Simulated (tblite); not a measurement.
**C2H9NSi2 (SMILES CC1[SiH2]N[SiH2]1) at GFN1-xTB**

Aim: the electronic atomisation energy of C2H9NSi2 at GFN1-xTB, from 5 runs. 

The calculation is run with tblite 0.8.0.

18 further runs of the same task are left out: 18 set aside as unsound or not needed.

## (1) The molecule

C2H9NSi2: 14 atoms, total charge 0, spin state singlet. As SMILES, `CC1[SiH2]N[SiH2]1`. Geometry: optimised at GFN1-xTB.

Bond lengths: C1–C2 1.553 Å, C2–Si3 1.941 Å, Si3–N4 1.765 Å, C2–Si5 1.941 Å, N4–Si5 1.765 Å, C1–H6 1.092 Å, C1–H7 1.092 Å, C1–H8 1.092 Å, C2–H9 1.104 Å, Si3–H10 1.453 Å, Si3–H11 1.452 Å, N4–H12 1.008 Å, Si5–H13 1.452 Å, Si5–H14 1.453 Å. Some angles: C1–C2–Si3 121.1°, C1–C2–Si5 121.1°, Si3–C2–Si5 84.7°, C2–Si3–N4 89.8°, Si3–N4–Si5 95.6°, C2–Si5–N4 89.8°, C1–C2–H9 106.0°, Si3–C2–H9 111.4°, Si5–C2–H9 111.4°, C2–C1–H6 110.7°.

## (2) The harmonic vibrations at GFN1-xTB

File geom.xyz:

```xyz
14

C     -1.457838     1.173167     0.517910
C     -0.338615     0.105183     0.649940
Si     1.467068     0.463946     0.035934
N      1.421458    -1.007483    -0.937139
Si    -0.253345    -1.412409    -0.556639
H     -1.266159     2.017055     1.184107
H     -1.522582     1.555840    -0.502525
H     -2.428815     0.748900     0.782285
H     -0.349175    -0.218476     1.705479
H      1.632193     1.671665    -0.754746
H      2.505597     0.427798     1.050497
H      2.110252    -1.454170    -1.522289
H     -0.383389    -2.722853     0.055534
H     -1.136648    -1.348183    -1.708337
```

File job.py:

```python
import json
import numpy as np
from tblite.interface import Calculator
from tblite.interface import symbols_to_numbers
from ase.data import atomic_masses

symbols = list(map(str, np.loadtxt("geom.xyz", skiprows=2, usecols=0, dtype=str, ndmin=1)))
numbers = np.array(symbols_to_numbers(symbols))
positions = np.loadtxt("geom.xyz", skiprows=2, usecols=(1, 2, 3), ndmin=2) / 0.529177210903

calculator = Calculator("GFN1-xTB", numbers, positions, charge=0, uhf=0)
calculator.set("verbosity", 0)
calculator.set("accuracy", 0.01)
result = calculator.singlepoint()
h = 0.005  # bohr
n = positions.size
H, D = np.zeros((n, n)), np.zeros((n, 3))
for a in range(n):
    g, d = [], []
    for sign in (1, -1):
        x = positions.ravel().copy()
        x[a] += sign * h
        calculator.update(x.reshape(-1, 3))
        y = calculator.singlepoint()
        g.append(y.get('gradient').ravel())
        d.append(y.get('dipole'))
    H[a], D[a] = (g[0] - g[1]) / (2 * h), (d[0] - d[1]) / (2 * h)
mass = np.repeat(atomic_masses[numbers], 3)
H = (H + H.T) / 2 / np.sqrt(np.outer(mass, mass))
# project out translations and rotations
com = positions - atomic_masses[numbers] @ positions / atomic_masses[numbers].sum()
T = [np.tile(v, len(numbers)) for v in np.eye(3)] + [np.cross(com, v).ravel() for v in np.eye(3)]
U, sv, _ = np.linalg.svd((np.array(T) * np.sqrt(mass)).T)
Q = U[:, (sv > 1e-3 * sv.max()).sum():]
w, V = np.linalg.eigh(Q.T @ H @ Q)
freq = np.sign(w) * np.sqrt(np.abs(w)) * 5140.487
inten = (((Q @ V).T / np.sqrt(mass)) @ D) ** 2
inten = inten.sum(axis=1) * 974.88
print(f"E = {result.get('energy'):.8f} Eh, max gradient {np.abs(result.get('gradient')).max():.2e} Eh/bohr")
print("mode   frequency/cm^-1   IR/(km/mol)")
for i, (v, s) in enumerate(zip(freq, inten), 1):
    print(f"{i:4d} {v:14.2f} {s:14.3f}")
zpe = freq[freq > 0].sum() / 2 / 219474.63
print(f"imaginary modes: {(freq < -10).sum()}, zero-point energy {zpe:.6f} Eh = {zpe * 27.211386:.4f} eV")
out = {k: np.asarray(result.get(k)).tolist() for k in ("energy", "gradient", "charges", "dipole", "orbital-energies", "orbital-occupations")}
out.update(symbols=symbols, positions=(positions * 0.529177210903).tolist(), frequencies=freq.tolist(), intensities=inten.tolist(), zpe=zpe)
json.dump(out, open("results.json", "w"))
```

Started as:

```sh
$ python job.py
```

What it wrote:

```text
E = -16.03486219 Eh, max gradient 2.42e-05 Eh/bohr
mode   frequency/cm^-1   IR/(km/mol)
   1          74.14          0.729
   2         154.48          0.033
   3         197.70          0.070
   4         224.25          4.273
   5         352.59          0.019
   6         473.45          0.817
   7         516.34        155.790
   8         537.63         15.343
   9         561.07          4.614
  10         561.54        143.299
  11         598.90        268.763
  12         622.81          6.447
  13         655.09        148.410
  14         712.78        310.696
  15         749.95        131.467
  16         807.23        684.440
  17         878.72        262.799
  18         894.42          1.118
  19         909.43        143.188
  20         950.80        473.260
  21         957.20         24.218
  22        1055.06         44.774
  23        1072.70         16.161
  24        1240.85         28.885
  25        1395.91          2.190
  26        1490.24          8.171
  27        1493.23          7.017
  28        2181.68        459.675
  29        2182.27        276.187
  30        2196.96        185.223
  31        2197.55        128.689
  32        2879.32         19.277
  33        3017.86         29.739
  34        3050.26         20.288
  35        3055.08         23.657
  36        3469.45          1.231
imaginary modes: 0, zero-point energy 0.101080 Eh = 2.7505 eV
```

Wall time 2.6 s (1 thread of Intel Xeon at 2.50GHz (Skylake/Cascade Lake), shared host).

## (3) The C atom: the energy at GFN1-xTB

File start.xyz:

```xyz
1

C      0.000000     0.000000     0.000000
```

File run.py:

```python
# GFN1-xTB single point with ASE
import json
import numpy as np
from ase.io import read
from tblite.ase import TBLite
from ase.units import Hartree
from ase.units import Debye

atoms = read("start.xyz")
start = atoms.get_positions()

atoms.calc = TBLite(
    method="GFN1-xTB",
    charge=0,
    multiplicity=3,
    accuracy=0.1,
    spin_polarization=1.0,
)
print(f"Potential energy: {atoms.get_potential_energy() / Hartree:.6f} Eh")
print(f"Dipole: {np.linalg.norm(atoms.get_dipole_moment()) / Debye:.4f} D")
print("Charges:", np.round(atoms.get_charges(), 4))
json.dump(dict(energy=atoms.get_potential_energy(), forces=atoms.get_forces().tolist(), dipole=atoms.get_dipole_moment().tolist(), charges=atoms.get_charges().tolist(),
               symbols=atoms.get_chemical_symbols(), start=start.tolist(), final=atoms.positions.tolist()), open("results.json", "w"))
```

Run the same way, it converges to -1.78467 Eh (log not shown).

## (4) The H atom: a single-point energy at GFN1-xTB

File run.py:

```python
import json
import numpy as np
from tblite.interface import Calculator

symbols = ["H"]
numbers = np.array([1])
positions = np.array([
    [0.000000, 0.000000, 0.000000],
]) / 0.5291772

calc = Calculator("GFN1-xTB", numbers, positions, charge=0, uhf=1)
calc.set("accuracy", 0.1)
calc.add("spin-polarization", 1.0)
result = calc.singlepoint()

print(f"total energy: {result.get('energy') * 2625.4996:.8f} kJ/mol")
eps = np.atleast_2d(result.get("orbital-energies")) * 27.211386
occ = np.atleast_2d(result.get("orbital-occupations"))
filled = occ.sum(axis=0) if eps.shape[0] == 1 else occ[0]
homo = np.nonzero(filled > 0.5)[0].max()
print("  MO   occupation   energy/eV")
for i in range(max(0, homo - 4), min(eps.shape[1], homo + 5)):
    print(f"{i + 1:4d} {filled[i]:10.4f} {eps[0, i]:12.4f}")
mu = result.get("dipole") * 2.541746
print(f"dipole: {np.linalg.norm(mu):.4f} D, components " + " ".join(f"{c:.4f}" for c in mu))
q = result.get("charges")
print("Charges:", " ".join(f"{s}{i + 1}={c:+.4f}" for i, (s, c) in enumerate(zip(symbols, q))))
out = {k: np.asarray(result.get(k)).tolist() for k in ("energy", "gradient", "charges", "dipole", "orbital-energies", "orbital-occupations")}
out.update(symbols=symbols, positions=(positions * 0.529177210903).tolist())
json.dump(out, open("results.json", "w"))
```

Started as:

```sh
$ python run.py
```

What it wrote:

```text
------------------------------------------------------------
  cycle        total energy    energy error   density error
------------------------------------------------------------
      1    -0.4372419744618  -4.3724197E-01   5.0000000E-01
      2    -0.4372419744618   0.0000000E+00   3.0000000E-01
      3    -0.4372419744618   0.0000000E+00   1.7998200E-05
      4    -0.4372419744618   0.0000000E+00   1.4044321E-14
------------------------------------------------------------

 total:                                   0.001 sec
total energy: -1147.97862905 kJ/mol
  MO   occupation   energy/eV
   1     1.0000     -12.8725
   2     0.0000      -4.1209
dipole: 0.0000 D, components 0.0000 0.0000 0.0000
Charges: H1=+0.0000
```

Wall time 0.37 s (1 thread of Intel Xeon at 2.50GHz (Skylake/Cascade Lake), shared host).

## (5) The N atom: a single-point energy at GFN1-xTB

File input.xyz:

```xyz
1

N      0.000000     0.000000     0.000000
```

File script.py:

```python
"""GFN1-xTB single point"""
import json
import numpy as np
from tblite.interface import Calculator
from tblite.interface import symbols_to_numbers

symbols = list(map(str, np.loadtxt("input.xyz", skiprows=2, usecols=0, dtype=str, ndmin=1)))
numbers = np.array(symbols_to_numbers(symbols))
positions = np.loadtxt("input.xyz", skiprows=2, usecols=(1, 2, 3), ndmin=2) / 0.52917721

xtb = Calculator("GFN1-xTB", numbers, positions, charge=0, uhf=3)
xtb.set("accuracy", 0.1)
xtb.add("spin-polarization", 1.0)
sp = xtb.singlepoint()

print(f"Energy: {sp.get('energy') * 2625.4996:.8f} kJ/mol")
eps = np.atleast_2d(sp.get("orbital-energies")) * 27.211386
occ = np.atleast_2d(sp.get("orbital-occupations"))
filled = occ.sum(axis=0) if eps.shape[0] == 1 else occ[0]
homo = np.nonzero(filled > 0.5)[0].max()
print(f"HOMO {eps[0, homo]:.4f} eV")
if homo + 1 < eps.shape[1]:
    print(f"LUMO {eps[0, homo + 1]:.4f} eV, gap {eps[0, homo + 1] - eps[0, homo]:.4f} eV")
mu = sp.get("dipole") * 2.541746
print(f"Dipole moment: {np.linalg.norm(mu):.4f} D, components " + " ".join(f"{c:.4f}" for c in mu))
q = sp.get("charges")
print("Charges:", " ".join(f"{s}{i + 1}={c:+.4f}" for i, (s, c) in enumerate(zip(symbols, q))))
out = {k: np.asarray(sp.get(k)).tolist() for k in ("energy", "gradient", "charges", "dipole", "orbital-energies", "orbital-occupations")}
out.update(symbols=symbols, positions=(positions * 0.529177210903).tolist())
json.dump(out, open("results.json", "w"))
```

Started as:

```sh
$ python script.py
```

What it wrote:

```text
------------------------------------------------------------
  cycle        total energy    energy error   density error
------------------------------------------------------------
      1     -3.009782917047  -3.0097829E+00   1.5000000E+00
      2     -3.009782917047   0.0000000E+00   9.0000000E-01
      3     -3.009782917047   0.0000000E+00   5.3994601E-05
      4     -3.009782917047   0.0000000E+00   3.7791992E-13
------------------------------------------------------------

 total:                                   0.001 sec
Energy: -7902.18384479 kJ/mol
HOMO -14.9669 eV
Dipole moment: 0.0000 D, components 0.0000 0.0000 0.0000
Charges: N1=+0.0000
```

It took 0.37 s on 1 thread of Intel Xeon at 2.50GHz (Skylake/Cascade Lake), shared host.

## (6) The Si atom: the energy at GFN1-xTB

File start.xyz:

```xyz
1
start geometry
Si     0.000000     0.000000     0.000000
```

File job.py:

```python
# GFN1-xTB single point
import json
import numpy as np
from tblite.interface import Calculator
from tblite.interface import symbols_to_numbers

symbols = list(map(str, np.loadtxt("start.xyz", skiprows=2, usecols=0, dtype=str, ndmin=1)))
numbers = np.array(symbols_to_numbers(symbols))
positions = np.loadtxt("start.xyz", skiprows=2, usecols=(1, 2, 3), ndmin=2) / 0.5291772

xtb = Calculator("GFN1-xTB", numbers, positions, charge=0, uhf=2)
xtb.set("verbosity", 0)
xtb.set("accuracy", 0.1)
xtb.add("spin-polarization", 1.0)
sp = xtb.singlepoint()

print(f"Total energy: {sp.get('energy'):.8f} Eh")
eps = np.atleast_2d(sp.get("orbital-energies")) * 27.211386
occ = np.atleast_2d(sp.get("orbital-occupations"))
filled = occ.sum(axis=0) if eps.shape[0] == 1 else occ[0]
homo = np.nonzero(filled > 0.5)[0].max()
print(f"HOMO {eps[0, homo]:.4f} eV")
if homo + 1 < eps.shape[1]:
    print(f"LUMO {eps[0, homo + 1]:.4f} eV, gap {eps[0, homo + 1] - eps[0, homo]:.4f} eV")
mu = sp.get("dipole") * 2.541746
print(f"dipole: {np.linalg.norm(mu):.4f} D, components " + " ".join(f"{c:.4f}" for c in mu))
q = sp.get("charges")
print("Charges:", " ".join(f"{s}{i + 1}={c:+.4f}" for i, (s, c) in enumerate(zip(symbols, q))))
out = {k: np.asarray(sp.get(k)).tolist() for k in ("energy", "gradient", "charges", "dipole", "orbital-energies", "orbital-occupations")}
out.update(symbols=symbols, positions=(positions * 0.529177210903).tolist())
json.dump(out, open("results.json", "w"))
```

Run the same way, it converges to -1.65220 Eh (log not shown).

## (7) Outcome

Level: GFN1-xTB.

| quantity | value |
| --- | --- |
| molecule: total energy | -16.03486 Eh |
| molecule: dipole moment | 0.80 D |
| molecule: HOMO energy | -10.76 eV |
| molecule: LUMO energy | -5.44 eV |
| molecule: HOMO–LUMO gap | 5.32 eV |
| molecule: largest force on an atom | 0.002 eV/Å |
| molecule: lowest harmonic wavenumber | 74 cm⁻¹ |
| molecule: highest harmonic wavenumber | 3469 cm⁻¹ |
| molecule: zero-point energy | 265.4 kJ/mol |
| C atom: total energy | -1.78467 Eh |
| C atom: dipole moment | 0.00 D |
| C atom: largest force on an atom | 0.000 eV/Å |
| H atom: total energy | -0.43724 Eh |
| H atom: dipole moment | 0.00 D |
| H atom: HOMO energy (as the program lists it) | -12.87 eV |
| H atom: largest force on an atom | 0.000 eV/Å |
| N atom: total energy | -3.00978 Eh |
| N atom: dipole moment | 0.00 D |
| N atom: HOMO energy (as the program lists it) | -14.97 eV |
| N atom: largest force on an atom | 0.000 eV/Å |
| Si atom: total energy | -1.65220 Eh |
| Si atom: dipole moment | 0.00 D |
| Si atom: HOMO energy (as the program lists it) | -8.34 eV |
| Si atom: LUMO energy (as the program lists it) | -3.14 eV |
| Si atom: largest force on an atom | 0.000 eV/Å |
| electronic atomisation energy | 60.305 eV |

Taking the molecule apart into free atoms costs 60.30 eV (5819 kJ/mol), before zero-point energy and without spin-orbit coupling. Tight-binding and semi-empirical models aren't fitted to free atoms, so this value can be far from the true one. All 36 modes (molecule) are real, so the shape is a minimum at this level. Mulliken charges (molecule) run from -0.45 on N4 to +0.33 on Si3.
